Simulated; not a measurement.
## CH₆AlBrGe, SMILES [CH3][GeH]([AlH2])[Br]: vertical energies of changing the electron count

Run with the DFT code, driven from Python.

`ip_ch6albrge.py`:
```python
import dft as az
from ase import Atoms


def single_point(molecule, charge=0, unpaired=0):
    calc = (
        molecule.calculation()
        .basis(gaussian="def2-SVPD")
        .functional("cam_b3lyp")
        .accuracy("medium")
    )
    if charge:
        calc = calc.charge(charge)
    if unpaired:
        calc = calc.spin("collinear", total=unpaired)
    return calc.run().report["free_energy_ev"]


def main() -> None:
    atoms = Atoms(["C", "Ge", "Al", "Br", "H", "H", "H", "H", "H", "H"], positions=[
        [-0.8991, 1.267, -0.0356],
        [-0.3739, -0.4757, -0.5586],
        [1.6997, -0.9875, 0.5525],
        [-1.9142, -2.01, 0.0731],
        [-1.0901, 1.3455, 1.034],
        [-0.1751, 2.0652, -0.3483],
        [-1.8774, 1.5521, -0.5521],
        [-0.1295, -0.5143, -2.0999],
        [1.824, -2.2214, 1.5992],
        [3.0187, -0.072, 0.3387],
    ])
    molecule = az.Crystal.molecule_from_ase(atoms)

    parent = single_point(molecule, 0, 0)
    cation = single_point(molecule, 1, 1)
    print(f"E(N)   = {parent:.5f} eV")
    print(f"E(N-1) = {cation:.5f} eV  (1 unpaired)")
    print(f"vertical ionisation energy {cation - parent:.3f} eV")
    anion = single_point(molecule, -1, 1)
    print(f"E(N+1) = {anion:.5f} eV  (1 unpaired)")
    print(f"vertical electron affinity {parent - anion:.3f} eV" + ("" if anion < parent else " (unbound in this basis)"))
    print(f"fundamental gap IP - EA = {cation + anion - 2 * parent:.3f} eV")


if __name__ == "__main__":
    main()
```

`python ip_ch6albrge.py` gives:
```text
E(N)   = -134284.76745 eV
E(N-1) = -134275.58976 eV  (1 unpaired)
vertical ionisation energy 9.178 eV
E(N+1) = -134285.32855 eV  (1 unpaired)
vertical electron affinity 0.561 eV
fundamental gap IP - EA = 8.617 eV
```

At this unrelaxed geometry removing an electron costs 9.18 eV and adding one releases 0.56 eV.

What to keep in mind:
- The settings weren't tested for convergence.
- The geometry is a force-field or estimated start, not a minimum of this method, and the basis set is short of its limit. All parts are taken at fixed geometry, without zero-point energy. At an unrelaxed start these energies can be a whole eV from those at the minimum, and a small affinity can change sign.
- Wall time of the script: 76 s on 1 thread of Arm Neoverse V2, with other jobs on the host, peak memory 1 GiB.

(Lines on the test bed's own set-up are left out of the output.)
